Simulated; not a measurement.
# NbAl6Mo: a trial structure relaxed, part 2 of 2

Aim: relax NbAl6Mo from this start, ZrTiF6 type (Fm-3m, No. 225), and see where it ends.

DFT PBE, scalar-relativistic, plane waves, PAW. Earlier steps stand in the parts before.

**4. The relaxation**

Input file input.yaml:

```yaml
crystal:
  lattice:
    - [0.0, 5.0175843146, 5.0175843146]
    - [5.0175843146, 0.0, 5.0175843146]
    - [5.0175843146, 5.0175843146, 0.0]
  atoms:
    - { symbol: Al, position: [0.2554634403, 0.2554634403, 0.7445365597] }
    - { symbol: Al, position: [0.7445365597, 0.7445365597, 0.2554634403] }
    - { symbol: Al, position: [0.7445365597, 0.2554634403, 0.2554634403] }
    - { symbol: Al, position: [0.2554634403, 0.7445365597, 0.7445365597] }
    - { symbol: Al, position: [0.2554634403, 0.7445365597, 0.2554634403] }
    - { symbol: Al, position: [0.7445365597, 0.2554634403, 0.7445365597] }
    - { symbol: Nb, position: [0.0, 0.0, 0.0] }
    - { symbol: Mo, position: [0.5, 0.5, 0.5] }
basis:
  ecutwfc: 420
kpoints:
  mp_grid: { grid: [8, 8, 8] }
hamiltonian:
  xc: pbe
scf:
  occupations: { method: gaussian, width: 0.1 }
output:
  forces: true
  stress: true
  eigenvalues: true
relax:
  adjacent_minimum: "off"
  f_tol: 0.01
  max_steps: 80
  cell: { stress_tol: 0.05 }
```

The run is started by

```console
$ dft run input.yaml --threads 1 --pin off --max-ram 2560MiB --backend cpu --events-out ev --progress --plain --runs-dir out
```

The program printed (excerpt; [...] marks lines left out):

```text
Warning: RAYON_NUM_THREADS=1 ignored (pool sized by the plan → 1); use --threads N
[...]
Pseudopotentials: kind: paw
Pseudopotential: Al, paw, valence charge 3, recommended cutoff 420 eV (normal), Al.paw
Pseudopotential: Nb, paw, valence charge 13, recommended cutoff 420 eV (normal), Nb.paw
Pseudopotential: Mo, paw, valence charge 14, recommended cutoff 420 eV (normal), Mo.paw
Functional definition: PBE
[...]
Crystal: 8 atoms, lattice volume = 252.647 Å³
Basis set: ecut = 420 eV, 4957 PW (Γ), exchange–correlation on 96×96×96 points (8 copies of the dense FFT grid, shifted against one another)
Bands: 31, of which v1, the nominal top of the filled ones, is band 23 counted from 1 (22 counted from 0)
Symmetry: 48 space group operations
Space group: Fm-3m (ITA 225), of the structure as read, at distance tolerance 6.3e-5 Å
k-points: 29 of 512
[...]
  F+E_penalty+E_count = -12725.50739247 eV   max|allowed force component| = 6.563e-4 eV/Å   (the final SCF, on the basis selected at the relaxed cell)
  cell:  # Å, volume = 254.4374 Å³
    - [9.553822561679231e-36, 5.029409511793838, 5.029409511793838]
    - [5.029409511793838, -1.019074406579118e-34, 5.029409511793838]
    - [5.029409511793838, 5.029409511793838, -3.5986064982325106e-34]
  atoms:
    - { symbol: Al, position: [0.2556387654487819, 0.2556387654487819, 0.744361234551218] }
    - { symbol: Al, position: [0.7443612345512183, 0.7443612345512183, 0.2556387654487817] }
    - { symbol: Al, position: [0.744361234551218, 0.2556387654487819, 0.25563876544878195] }
    - { symbol: Al, position: [0.2556387654487817, 0.7443612345512183, 0.7443612345512183] }
    - { symbol: Al, position: [0.2556387654487819, 0.744361234551218, 0.25563876544878195] }
    - { symbol: Al, position: [0.7443612345512183, 0.2556387654487817, 0.7443612345512183] }
    - { symbol: Nb, position: [3.511308270719922e-20, -8.103019086276865e-21, -1.3505031810461326e-20] }
    - { symbol: Mo, position: [0.5, 0.5, 0.5] }
```

It took 38 s on 1 thread of Arm Neoverse V2, shared host; peak memory 0.55 GiB.

Relaxation path:

```csv
step,energy from step 1 (eV/cell),largest force component (eV/Å),pressure (GPa),volume (Å³)
1,0.0000,0.0051,0.26,252.65
2,-0.0012,0.0007,0.00,254.44
3,-0.0015,0.0007,0.00,254.44
```

Step 1 is the start. Step 3 repeats the geometry before it on a plane-wave basis chosen anew for that cell, so its energy need not be comparable with the rows above.

Lengths and angles in the start's conventional setting:

|  | before | after | change |
| --- | --- | --- | --- |
| a (Å) | 10.035 | 10.059 | +0.2 % |
| b (Å) | 10.035 | 10.059 | +0.2 % |
| c (Å) | 10.035 | 10.059 | +0.2 % |
| volume (Å³/atom) | 31.58 | 31.80 | +0.7 % |
| shortest distance (Å) | 2.454 | 2.458 | +0.2 % |
| space group (0.01 Å) | Fm-3m | Fm-3m | same |

The run keeps the 48 symmetry operations of the start, so it could not have lowered the symmetry.

**5. Changed: mp_grid.grid [6, 6, 6], chi_scale 0.1**

Input file input.yaml:

```yaml
crystal:
  lattice:
    - [0.0, 5.0294095118, 5.0294095118]
    - [5.0294095118, 0.0, 5.0294095118]
    - [5.0294095118, 5.0294095118, 0.0]
  atoms:
    - { symbol: Al, position: [0.2556387654, 0.2556387654, 0.7443612346] }
    - { symbol: Al, position: [0.7443612346, 0.7443612346, 0.2556387654] }
    - { symbol: Al, position: [0.7443612346, 0.2556387654, 0.2556387654] }
    - { symbol: Al, position: [0.2556387654, 0.7443612346, 0.7443612346] }
    - { symbol: Al, position: [0.2556387654, 0.7443612346, 0.2556387654] }
    - { symbol: Al, position: [0.7443612346, 0.2556387654, 0.7443612346] }
    - { symbol: Nb, position: [0.0, 0.0, 0.0] }
    - { symbol: Mo, position: [0.5, 0.5, 0.5] }
basis:
  ecutwfc: 420
kpoints:
  mp_grid: { grid: [6, 6, 6] }
hamiltonian:
  xc: pbe
scf:
  occupations: { method: gaussian, width: 0.1 }
  initial_density: { chi_scale: 0.1 }
output:
  forces: true
  eigenvalues: true
  stress: true
```

The run is started by

```console
$ dft run input.yaml --threads 1 --pin off --max-ram 2560MiB --backend cpu --events-out ev --progress --plain --runs-dir out
```

The program printed (excerpt; [...] marks lines left out):

```text
Warning: RAYON_NUM_THREADS=1 ignored (pool sized by the plan → 1); use --threads N
[...]
[... 5 set-up lines as earlier in the session ...]
[...]
Crystal: 8 atoms, lattice volume = 254.437 Å³
Basis set: ecut = 420 eV, 4957 PW (Γ), exchange–correlation on 96×96×96 points (8 copies of the dense FFT grid, shifted against one another)
Bands: 31, of which v1, the nominal top of the filled ones, is band 23 counted from 1 (22 counted from 0)
[... 2 set-up lines as earlier in the session ...]
k-points: 16 of 216
[...]
SCF converged after 8 iterations
Free energy (F): -12725.509287 eV
[...]
E sigma→0 (E₀):  -12725.492434 eV
Entropy (-TS):   -0.033706 eV (-4.213 meV/atom)
Fermi energy:    3.006611 eV
[...]
--- Forces (eV/Å), atoms counted from 1 ---
  atom   1  Al    -0.00000000     0.00000000    -0.00729750
  atom   2  Al    -0.00000000     0.00000000     0.00729750
  atom   3  Al    -0.00729750    -0.00000000    -0.00000000
  atom   4  Al     0.00729750     0.00000000    -0.00000000
  atom   5  Al     0.00000000    -0.00729750     0.00000000
  atom   6  Al    -0.00000000     0.00729750    -0.00000000
  atom   7  Nb     0.00000000    -0.00000000    -0.00000000
  atom   8  Mo     0.00000000     0.00000000     0.00000000
[...]
--- Stress (GPa, compression-positive) ---
       -0.008189       0.000000       0.000000
        0.000000      -0.008189      -0.000000
        0.000000      -0.000000      -0.008189
  P = ⅓ Tr σ = -0.0082 GPa (-0.082 kbar)
--- Band table (eV; the first three rows and the last of 16) ---
[...]
```

Wall time 9.7 s (1 thread of Arm Neoverse V2, shared host); peak memory 0.45 GiB.

```tsv
run	ending	energy change	pressure (GPa)	gap (eV)	force (eV/Å)	cycles	time
step 4	converged	0	0.0	0.00	0.00	-	38 s
variant	converged	-0.2 meV/atom	0.0	0.00	0.01	8	9.7 s
```

Changing the k-point mesh and start hardly moves the energy: -0.2 meV/atom.

**6. Results**

This closing draws on all 2 parts. Changes of volume or cell count from the first structure of part 1.

Formation energies count from the elements, computed with the same settings in runs not shown here.

```
                          quantity                                                                         value
               cell (conventional)  a = 10.059 Å, b = 10.059 Å, c = 10.059 Å, α = 90.00°, β = 90.00°, γ = 90.00°
                       space group                                                               Fm-3m (No. 225)
                            volume                                                                 31.80 Å³/atom
                   gap on the mesh                                                                  none (metal)
formation energy from the elements                                                                +0.981 eV/atom
```

The space group stayed Fm-3m, and from the first guess the volume went from 18.16 to 31.80 Å³/atom. The formation energy of +0.98 eV/atom is positive, so the elements lie lower than this structure; another structure of the compound can lie lower.
